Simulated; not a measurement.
# Cr2Ge6Mo: a closer look at a trial structure, part 3 of 3

The task, for Cr2Ge6Mo: compute bands, density of states and charges, tighten the relaxation and compute its phonons.

DFT PBE, scalar-relativistic, plane waves, PAW.

### 4 Phonons at the zone centre

Input file input.yaml:

```yaml
crystal:
  lattice:
    - [-1.6375446221, 4.082932586, 4.899079601]
    - [1.6375446221, -4.082932586, 4.899079601]
    - [1.6375446221, 4.082932586, -4.899079601]
  atoms:
    - { symbol: Cr, position: [0.3333451993, 0.3333451993, 0.0] }
    - { symbol: Cr, position: [0.6666548007, 0.6666548007, 0.0] }
    - { symbol: Ge, position: [0.3420354761, 0.0, 0.3420354761] }
    - { symbol: Ge, position: [0.6679784932, 0.3294400563, 0.338538437] }
    - { symbol: Ge, position: [0.0090983807, 0.6705599437, 0.338538437] }
    - { symbol: Ge, position: [0.6579645239, 0.0, 0.6579645239] }
    - { symbol: Ge, position: [0.9909016193, 0.3294400563, 0.661461563] }
    - { symbol: Ge, position: [0.3320215068, 0.6705599437, 0.661461563] }
    - { symbol: Mo, position: [0.0, 0.0, 0.0] }
basis:
  ecutwfc: 420
kpoints:
  mp_grid: { grid: [12, 12, 12] }
hamiltonian:
  xc: pbe
scf:
  occupations: { method: fermi_dirac, width: 0.15 }
output:
  eigenvalues: true
phonons:
  method: dfpt
  eigenvectors: true
```

Command:

```
> dft run input.yaml --threads 4 --pin off --max-ram 8192MiB --backend cpu --events-out ev --progress --plain --runs-dir out
```

Log:

```text
Warning: RAYON_NUM_THREADS=4 ignored (pool sized by the plan → 4); use --threads N
band count auto-derived: 77 (N_el = 126.0; filled up to band 63; 76 by the electrons, moments and atoms)
zone centre: on kpoints.mp_grid the ground state, and the responses unless they are solved on pairs of k-points, stand on 476 of the mesh's 1728 k-points, reduced under 2 symmetry operations, with k and −k counted as one. Each operation leaves every solved displacement unchanged or reverses it
Engine: dft, aarch64-unknown-linux-gnu
Pseudopotentials: kind: paw
Pseudopotential: Cr, paw, valence charge 14, recommended cutoff 420 eV (normal), Cr.paw
Pseudopotential: Ge, paw, valence charge 14, recommended cutoff 420 eV (normal), Ge.paw
Pseudopotential: Mo, paw, valence charge 14, recommended cutoff 420 eV (normal), Mo.paw
Functional definition: PBE
  parameter kappa = 0.804
  parameter beta = 0.06672455060314922
  exchange = pbe_x(kappa = kappa, mu = beta*pi^2/3)
  correlation = pbe_c(beta = beta)
Crystal: 9 atoms, lattice volume = 131.021 Å³
Basis set: ecut = 420 eV, 2553 PW (Γ), exchange–correlation on 90×90×90 points (8 copies of the dense FFT grid, shifted against one another)
Bands: 77, of which v1, the nominal top of the filled ones, is band 63 counted from 1 (62 counted from 0)
Symmetry: 8 space group operations
k-points: 476 of 1728 (irreducible under 2 space group operations, time reversal used)
Non-local potential: Cr, projectors of the file, l = 0: 3, l = 1: 2, l = 2: 3, l = 3: 1
Non-local potential: Ge, projectors of the file, l = 0: 2, l = 1: 2, l = 2: 3, l = 3: 1
Non-local potential: Mo, projectors of the file, l = 0: 3, l = 1: 2, l = 2: 2, l = 3: 1
PAW form: soft (Blöchl's): semilocal exchange-correlation on the pseudo side does not see the compensation charge
PAW one-centre angular grid: Cr, 590 points (default); XC on 64 Gauss nodes
PAW one-centre angular grid: Ge, 590 points (default); XC on 64 Gauss nodes
PAW one-centre angular grid: Mo, 590 points (default); XC on 64 Gauss nodes
Initial density: superposition of atomic densities (neutral atoms: chi_scale 0, normalization atom), corrected by the library's trained network
Initial wavefunctions: pseudopotential atomic-orbital guess
Functional: x = pbe(κ = 0.804, μ = 0.2195149727645171), c = pbe(β = 0.06672455060314922)
SCF iter   1: F=—  HF=-37481.465471 eV  |F-HF|=—  |Δ(HF+E_count)|=         —  Δρ=3.05e-3  dr2=1.26e-2  ethr=1.77e-3  ⟨swp⟩=5.8  Hψ=122574  notcnv=0
preconditioner: auto → Kerker (q_TF=auto, 2.711 Å⁻¹)  [metal: Δε(μ)=0.002 eV  Ē_g=18.872 eV  σ=0.150 eV  W_gap=0.00  n_scr=46 (ndim 8)  ℏωp=32.8 eV  f_vac=0.000  D(μ)=3.10/eV (n_scr^D=20)]
SCF iter   2: F=—  HF=-37481.467418 eV  |F-HF|=—  |Δ(HF+E_count)|=   1.95e-3  Δρ=1.85e-3  dr2=6.09e-3  ethr=1.00e-5  ⟨swp⟩=2.0  Hψ=48312  notcnv=0
SCF iter   3: F=—  HF=-37481.467259 eV  |F-HF|=—  |Δ(HF+E_count)|=   1.58e-4  Δρ=3.10e-4  dr2=1.42e-4  ethr=4.83e-6  ⟨swp⟩=2.0  Hψ=44155  notcnv=0
SCF iter   4: F=—  HF=-37481.467242 eV  |F-HF|=—  |Δ(HF+E_count)|=   1.74e-5  Δρ=1.06e-4  dr2=2.35e-5  ethr=1.12e-7  ⟨swp⟩=3.0  Hψ=67308  notcnv=0
SCF iter   5: F=—  HF=-37481.467237 eV  |F-HF|=—  |Δ(HF+E_count)|=   5.28e-6  Δρ=4.17e-5  dr2=2.48e-6  ethr=1.86e-8  ⟨swp⟩=2.0  Hψ=60335  notcnv=0
SCF iter   6: F=—  HF=-37481.467230 eV  |F-HF|=—  |Δ(HF+E_count)|=   7.19e-6  Δρ=1.49e-5  dr2=3.32e-7  ethr=1.97e-9  ⟨swp⟩=2.0  Hψ=60000  notcnv=0
SCF iter   7: F=—  HF=-37481.467230 eV  |F-HF|=—  |Δ(HF+E_count)|=   3.12e-8  Δρ=4.76e-6  dr2=3.63e-8  ethr=2.63e-10  ⟨swp⟩=2.0  Hψ=59197  notcnv=0
SCF iter   8: F=—  HF=-37481.467230 eV  |F-HF|=—  |Δ(HF+E_count)|=   4.38e-9  Δρ=1.13e-6  dr2=2.44e-9  ethr=2.88e-11  ⟨swp⟩=2.0  Hψ=46338  notcnv=0
SCF iter   9: F=—  HF=-37481.467230 eV  |F-HF|=—  |Δ(HF+E_count)|=  4.29e-10  Δρ=4.29e-7  dr2=2.27e-10  ethr=1.94e-12  ⟨swp⟩=2.0  Hψ=44791  notcnv=0
SCF iter  10: F=—  HF=-37481.467230 eV  |F-HF|=—  |Δ(HF+E_count)|=  4.37e-11  Δρ=1.52e-7  dr2=3.13e-11  ethr=1.00e-12  ⟨swp⟩=1.0  Hψ=36670  notcnv=0
SCF iter  11: F=-37481.467230 eV  HF=-37481.467230 eV  |F-HF|=1.46e-11  |Δ(HF+E_count)|=  7.28e-12  Δρ=6.80e-8  dr2=8.89e-12  ethr=1.00e-12  ⟨swp⟩=5.0  Hψ=134417  notcnv=0
SCF 1 converged in 11 iterations: F = -37481.467230 eV  dr2 = 8.89e-12
DFPT response loops at Γ: preconditioner auto → Kerker (q_TF=auto, 2.711 Å⁻¹) (partly filled bands, converged f_vac=0.000); β = 1.00, the filter's whole step (`scf.mixing.beta` (0.50) is not read by the response loops under this deck's `scf.mixing.preconditioner`; to damp them name `kerker` or `kerker_dos`, under which they read `scf.mixing.beta`, and type it under 1.00, their step now; both keys bind the ground state too); Broyden in place of MSR1
the response loops of the zone centre start from zero, take more passes and end by a threshold: the memory limit or budget leaves too little room for the subspace of the ground state's own states beside the solves, or none could be made (phonons.method)
```

Wall time 28 min (4 threads of Arm Neoverse V2, shared host).

It was stopped at the time limit.

### 5 Results

What follows sums up all 3 parts.

| quantity | value |
| --- | --- |
| gap | none (metal) |
| states at the Fermi level | 1.19 per eV per cell |
| Bader charges | Cr +0.51, Ge -0.23 to -0.21, Mo +0.29 e |

**Reading.** It comes out metallic. Of the projected weight within 0.25 eV of the Fermi level, the largest part is Cr 3d (66 %) and Mo 4d (19 %). Bader charges go up to 0.5 e. The final runs have no spin polarisation, so a magnetic state may lie lower.
